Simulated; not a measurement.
# Si3O: under pressure, part 2 of 3

This session takes Si3O and sets out to follow cell and modes under pressure.

DFT PBEsol, scalar-relativistic, plane waves, PAW. This is a trial structure built by rule; it need not be a known or stable form of this composition.

## Step 3: Phonons at Γ at 2 GPa

input.yaml

```yaml
crystal:
  lattice:
    - [2.7268380962, 1.5743407089, 3.8164105405]
    - [-2.7268380962, 1.5743407089, 3.8164105405]
    - [0.0, -3.1486814177, 3.8164105406]
  atoms:
    - { symbol: Si, position: [0.0228249077, 0.4771750923, 0.75] }
    - { symbol: Si, position: [0.75, 0.0228249077, 0.4771750923] }
    - { symbol: Si, position: [0.4771750923, 0.75, 0.0228249077] }
    - { symbol: Si, position: [0.9771750923, 0.5228249077, 0.25] }
    - { symbol: Si, position: [0.25, 0.9771750923, 0.5228249077] }
    - { symbol: Si, position: [0.5228249077, 0.25, 0.9771750923] }
    - { symbol: O, position: [0.5, 0.5, 0.5] }
    - { symbol: O, position: [0.0, 0.0, 0.0] }
basis:
  ecutwfc: 420
kpoints:
  mp_grid: { grid: [12, 12, 12] }
hamiltonian:
  xc: pbesol
scf:
  occupations: { method: fermi_dirac, width: 0.15 }
output:
  eigenvalues: true
phonons:
  method: dfpt
  eigenvectors: true
```

The run is started by

```sh
$ dft run input.yaml --threads 2 --pin off --max-ram 6144MiB --backend cpu --events-out ev --progress --plain --runs-dir out
```

Standard output:

```text
Warning: RAYON_NUM_THREADS=2 ignored (pool sized by the plan → 2); use --threads N
band count auto-derived: 27 (N_el = 36.0; filled up to band 18; 26 by the electrons, moments and atoms)
Engine: dft, x86_64-unknown-linux-gnu
Pseudopotentials: kind: paw
Pseudopotential: Si, paw, valence charge 4, recommended cutoff 420 eV (normal), Si.paw
Pseudopotential: O, paw, valence charge 6, recommended cutoff 420 eV (normal), O.paw
Functional definition: PBEsol
  exchange = pbesol_x
  correlation = pbesol_c
Crystal: 8 atoms, lattice volume = 98.302 Å³
Basis set: ecut = 420 eV, 1903 PW (Γ), exchange–correlation on 72×72×72 points (8 copies of the dense FFT grid, shifted against one another)
Bands: 27, of which v1, the nominal top of the filled ones, is band 18 counted from 1 (17 counted from 0)
Symmetry: 12 space group operations
k-points: 868 of 1728 (irreducible under 1 space group operation, time reversal used)
Non-local potential: Si, projectors of the file, l = 0: 2, l = 1: 2, l = 2: 2
Non-local potential: O, projectors of the file, l = 0: 2, l = 1: 2, l = 2: 1
PAW form: soft (Blöchl's): semilocal exchange-correlation on the pseudo side does not see the compensation charge
PAW frozen core: Si, regenerated for the run's functional, and the local potential with it (the file was generated under x = pbe(κ = 0.804, μ = 0.2195149727645171), c = pbe(β = 0.06672455060314922))
PAW frozen core: O, regenerated for the run's functional, and the local potential with it (the file was generated under x = pbe(κ = 0.804, μ = 0.2195149727645171), c = pbe(β = 0.06672455060314922))
PAW one-centre angular grid: Si, 110 points (default); XC on 64 Gauss nodes
PAW one-centre angular grid: O, 110 points (default); XC on 64 Gauss nodes
Initial density: superposition of atomic densities (neutral atoms: chi_scale 0, normalization atom), corrected by the library's trained network
Initial wavefunctions: pseudopotential atomic-orbital guess
Functional: x = pbesol(κ = 0.804, μ = 0.12345679012345678), c = pbesol(β = 0.046)
SCF iter   1: F=—  HF=-4845.253041 eV  |F-HF|=—  |Δ(HF+E_count)|=         —  Δρ=1.04e-2  dr2=8.52e-2  ethr=1.77e-3  ⟨swp⟩=6.4  Hψ=124404  notcnv=0
preconditioner: auto → Kerker (q_TF=auto, 2.308 Å⁻¹)  [metal: Δε(μ)=0.002 eV  Ē_g=10.206 eV  σ=0.150 eV  W_gap=0.00  n_scr=20 (ndim 8)  ℏωp=22.5 eV  f_vac=0.000  D(μ)=3.15/eV (n_scr^D=20)]
SCF iter   2: F=—  HF=-4845.239388 eV  |F-HF|=—  |Δ(HF+E_count)|=   1.37e-2  Δρ=4.35e-3  dr2=1.58e-2  ethr=2.37e-4  ⟨swp⟩=1.0  Hψ=30380  notcnv=0
SCF iter   3: F=—  HF=-4845.236463 eV  |F-HF|=—  |Δ(HF+E_count)|=   2.92e-3  Δρ=7.50e-4  dr2=3.70e-4  ethr=4.40e-5  ⟨swp⟩=2.6  Hψ=39978  notcnv=0
SCF iter   4: F=—  HF=-4845.236410 eV  |F-HF|=—  |Δ(HF+E_count)|=   5.32e-5  Δρ=7.22e-5  dr2=4.27e-6  ethr=1.03e-6  ⟨swp⟩=1.7  Hψ=32639  notcnv=0
SCF iter   5: F=—  HF=-4845.236410 eV  |F-HF|=—  |Δ(HF+E_count)|=   3.84e-7  Δρ=1.77e-5  dr2=3.09e-7  ethr=1.18e-8  ⟨swp⟩=2.4  Hψ=40334  notcnv=0
SCF iter   6: F=—  HF=-4845.236409 eV  |F-HF|=—  |Δ(HF+E_count)|=   6.18e-7  Δρ=2.58e-6  dr2=7.22e-9  ethr=8.57e-10  ⟨swp⟩=2.2  Hψ=38293  notcnv=0
SCF iter   7: F=—  HF=-4845.236409 eV  |F-HF|=—  |Δ(HF+E_count)|=   1.44e-9  Δρ=4.81e-7  dr2=2.57e-10  ethr=2.00e-11  ⟨swp⟩=2.0  Hψ=39677  notcnv=0
SCF iter   8: F=-4845.236409 eV  HF=-4845.236409 eV  |F-HF|=1.82e-12  |Δ(HF+E_count)|=  5.64e-11  Δρ=6.05e-8  dr2=2.81e-12  ethr=1.00e-12  ⟨swp⟩=6.2  Hψ=100617  notcnv=0
SCF 1 converged in 8 iterations: F = -4845.236409 eV  dr2 = 2.81e-12
DFPT response loops at Γ: preconditioner auto → Kerker (q_TF=auto, 2.308 Å⁻¹) (partly filled bands, converged f_vac=0.000); β = 1.00, the filter's whole step (`scf.mixing.beta` (0.50) is not read by the response loops under this deck's `scf.mixing.preconditioner`; to damp them name `kerker` or `kerker_dos`, under which they read `scf.mixing.beta`, and type it under 1.00, their step now; both keys bind the ground state too); Broyden in place of MSR1
SCF converged after 8 iterations
Free energy (F): -4845.236409 eV
Harris-Foulkes:  -4845.236409 eV  (|F-HF|=1.82e-12)
Internal energy: -4844.994546 eV  (E = F + TS)
E sigma→0 (E₀):  -4845.115478 eV
Entropy (-TS):   -0.241863 eV (-30.233 meV/atom)
Fermi energy:    10.962051 eV
--- Per-component energies (eV) ---
  E_band       = 125.949558
  E_kinetic    = 598.984558
  E_local      = -771.158867  (includes V_loc(G=0)·N_el)
  E_nonlocal   = 247.879967
  E_hartree    = 303.844576
  E_xc         = -480.446513
  E_vxc        = -476.636439  (∫ρ·V_xc dr)
  E_paw        = -3292.877888  (= ΣΔE_a)
  E_vpaw       = -80.813420  (= ΣTr[D̂ρ^β])
  E_aug_tail   = 0.004611  (compensation charges beyond the density's cutoff)
  E_ewald      = -1451.484930
  E_core_change = 0.259940  (= ΣΔE_core)
  E_smearing   = -0.241863  (= −TS)
  E_closure    = 0.000000  (closes the sum)
  Σ components = -4845.236409   (vs F -4845.236409, Δ=0.00e0)
--- Band table (eV; the first three rows and the last of 868) ---
  k-point 0: bands = ["-9.5681", "-8.8790", "-1.2262", "1.7693", "1.7693", "3.0574", "3.0574", "3.4228", "3.5852", "3.5852", "4.2172", "4.9235", "5.6236", "6.8141", "6.8141", "9.9684", "9.9684", "11.0168", "11.4506", "11.4506", "12.8270", "13.4960", "14.0634", "14.0634", "14.7154", "16.5073", "18.0156"]
  k-point 1: bands = ["-9.5538", "-8.8879", "-1.2387", "1.5242", "1.7386", "2.7683", "3.1697", "3.4795", "3.6711", "4.0293", "4.1982", "4.8175", "5.7988", "6.8850", "6.9577", "9.4261", "10.0198", "11.2214", "11.3504", "11.5409", "12.8912", "13.2093", "13.9245", "14.1608", "14.9794", "16.9440", "17.5530"]
  k-point 2: bands = ["-9.5125", "-8.9147", "-1.2650", "0.9532", "1.6821", "2.7194", "3.2357", "3.4621", "3.8893", "4.0341", "4.6203", "4.9921", "6.2653", "7.0132", "7.2795", "8.5646", "10.1174", "10.7415", "11.3145", "12.0746", "12.6373", "13.0968", "13.7423", "14.3959", "15.5247", "16.8051", "17.5787"]
  k-point 867: bands = ["-9.1498", "-9.1498", "-0.4391", "-0.4391", "1.5186", "1.5186", "1.5186", "1.5186", "5.8503", "5.8503", "6.6196", "6.6196", "6.6196", "6.6196", "8.1102", "8.1102", "11.6258", "11.6258", "11.6258", "11.6258", "14.9390", "14.9390", "14.9390", "14.9390", "14.9438", "14.9438", "16.6916"]
--- Phonons (Γ-DFPT): 5 representative perturbations + reference, on 868 of 1728 k-points (Σ response iterations 15) ---
  k mesh reduced under 1 symmetry operation, with k and −k counted as one. Each operation leaves every solved perturbation unchanged. A smaller set is not used because it would not reduce the number of displacements times k-points to solve
  ASR residual: 2.567e-4 → 0.000e0 eV/Å²; symmetrization residual: 8.924e-6 eV/Å²
  ASR residual per site (eV/Å²): 2.22e-5 1.61e-5 1.61e-5 2.22e-5 1.61e-5 1.61e-5 2.57e-4 2.57e-4
  Γ frequencies (cm⁻¹): -468.88 -468.88 -348.81 -348.81 -220.44 -169.85 -132.76 -132.76 0.00 0.00 0.00 41.83 41.83 151.08 151.08 219.49 219.63 219.63 222.02 241.32 262.72 370.72 370.72 374.41
  non-analytic LO–TO correction: not included (Born effective charges unavailable; polar crystals: no LO–TO splitting at Γ)
```

Run time: 6.7 min. Hardware: 2 threads of Oxide Virtual Turin-like (Zen 5), shared host; peak memory 3 GiB.

The optical modes at Γ, the three translations left out (i: imaginary):

```
cm⁻¹     THz  modes
469i  14.06i      2
349i  10.46i      2
220i   6.61i      1
170i   5.09i      1
133i   3.98i      2
  42    1.25      2
 151    4.53      2
 219    6.58      1
 220    6.58      2
 222    6.66      1
 241    7.23      1
 263    7.88      1
 371   11.11      2
 374   11.22      1
```

(Continued in part 3 of 3.)
